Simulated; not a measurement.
# Tl3WS4: a trial structure relaxed, part 2 of 2

Where does this trial cell of Tl3WS4 go when cell and atoms are let free?

DFT PBE, scalar-relativistic, plane waves, PAW.

## 4. Relaxation on the finer mesh

The end of the coarse run is made exact in the group found at a tolerance of 0.06 Å and reduced to its primitive cell. The moments had died out, so spin is switched off.

Input file input.yaml:

```yaml
crystal:
  lattice:
    - [6.6153625505, 0.0, 0.0]
    - [0.0, 6.6153625505, 0.0]
    - [0.0, 0.0, 6.6153625505]
  atoms:
    - { symbol: Tl, position: [0.0, 0.5, 0.5] }
    - { symbol: Tl, position: [0.5, 0.0, 0.5] }
    - { symbol: Tl, position: [0.5, 0.5, 0.0] }
    - { symbol: W, position: [0.0, 0.0, 0.0] }
    - { symbol: S, position: [0.1948145613, 0.1948145613, 0.8051854387] }
    - { symbol: S, position: [0.1948145613, 0.8051854387, 0.1948145613] }
    - { symbol: S, position: [0.8051854387, 0.1948145613, 0.1948145613] }
    - { symbol: S, position: [0.8051854387, 0.8051854387, 0.8051854387] }
basis:
  ecutwfc: 420
kpoints:
  mp_grid: { grid: [6, 6, 6] }
hamiltonian:
  xc: pbe
scf:
  occupations: { method: gaussian, width: 0.1 }
output:
  forces: true
  stress: true
  eigenvalues: true
relax:
  adjacent_minimum: "off"
  f_tol: 0.01
  max_steps: 80
  cell: { stress_tol: 0.05 }
```

On the command line:

```sh
dft run input.yaml --threads 1 --pin off --max-ram 2560MiB --backend cpu --events-out ev --progress --plain --runs-dir out
```

The log of the run, shortened:

```text
Warning: RAYON_NUM_THREADS=1 ignored (pool sized by the plan → 1); use --threads N
[...]
Pseudopotentials: kind: paw
Pseudopotential: Tl, paw, valence charge 13, recommended cutoff 420 eV (normal), Tl.paw
Pseudopotential: W, paw, valence charge 14, recommended cutoff 420 eV (normal), W.paw
Pseudopotential: S, paw, valence charge 6, recommended cutoff 420 eV (normal), S.paw
Functional definition: PBE
[...]
Crystal: 8 atoms, lattice volume = 289.508 Å³
Basis set: ecut = 420 eV, 5695 PW (Γ), exchange–correlation on 90×90×90 points (8 copies of the dense FFT grid, shifted against one another)
Bands: 47, of which v1, the nominal top of the filled ones, is band 39 counted from 1 (38 counted from 0)
Symmetry: 24 space group operations
Space group: P-43m (ITA 215), of the structure as read, at distance tolerance 6.6e-5 Å
k-points: 20 of 216 (time reversal used)
[...]
  cell:  # Å, volume = 288.9702 Å³
    - [6.611262036368299, 8.827178911774832e-35, 2.407412430484045e-34]
    - [8.827178911774832e-35, 6.611262036368299, -1.2839532962581572e-34]
    - [2.407412430484045e-34, -1.1234591342258874e-34, 6.611262036368299]
  atoms:
    - { symbol: Tl, position: [8.194578635781294e-21, 0.49999999999999994, 0.49999999999999994] }
    - { symbol: Tl, position: [0.49999999999999994, 9.704330537115564e-36, 0.49999999999999994] }
    - { symbol: Tl, position: [0.49999999999999994, 0.49999999999999994, -1.2291867953672e-20] }
    - { symbol: W, position: [8.19457863578114e-21, 1.9408661074231126e-35, -1.2291867953671991e-20] }
    - { symbol: S, position: [0.19457563243287723, 0.19457563243287723, 0.8054243675671228] }
    - { symbol: S, position: [0.19457563243287723, 0.8054243675671228, 0.19457563243287723] }
    - { symbol: S, position: [0.8054243675671228, 0.19457563243287723, 0.19457563243287723] }
    - { symbol: S, position: [0.8054243675671228, 0.8054243675671228, 0.8054243675671228] }
```

It took 2.3 min on 1 thread of Arm Neoverse N1, shared host; peak memory 0.56 GiB.

Relaxation path:

```
step  energy from step 1 (eV/cell)  largest force component (eV/Å)  pressure (GPa)  volume (Å³)
   1                        0.0000                          0.0385           -0.13       289.51
   2                       -0.0005                          0.0080            0.02       288.97
   3                       -0.0005                          0.0080            0.02       288.97
```

Step 1 is the start. Step 3 repeats the geometry before it on a plane-wave basis chosen anew for that cell, so its energy need not be comparable with the rows above.

|  | before | after | change |
| --- | --- | --- | --- |
| a (Å) | 6.615 | 6.611 | -0.1 % |
| b (Å) | 6.615 | 6.611 | -0.1 % |
| c (Å) | 6.615 | 6.611 | -0.1 % |
| volume (Å³/atom) | 36.19 | 36.12 | -0.2 % |
| shortest distance (Å) | 2.232 | 2.228 | -0.2 % |
| space group (0.01 Å) | P-43m | P-43m | same |

Forces and stress were held to the start's 24 operations: a distortion of lower symmetry was not tested.

## 5. Results

What follows sums up all 2 parts. Changes of volume or cell count from the first structure of part 1.

```
                              quantity                                                                      value
symmetry at the end (tolerance 0.05 Å)                                                space group P-43m (No. 215)
                     conventional cell  a = 6.611 Å, b = 6.611 Å, c = 6.611 Å, α = 90.00°, β = 90.00°, γ = 90.00°
                                volume                                                              36.12 Å³/atom
              energy over the elements                                                              -0.35 eV/atom
                       gap on the mesh                                                               none (metal)
```

In words: The space group P-43m (No. 215) is kept, and the volume per atom grows by 15.5 % from the first guess. It lies below the elements, which doesn't yet make it stable: competing phases were not computed in this session. No finished test with a distortion of lower symmetry is shown, so the end may be a saddle point. The runs treat Tl, W without spin-orbit coupling. Some metallic runs here have no spin polarisation while others do; where cell and settings agree, the difference is what magnetism gains. Other magnetic orders were not searched.
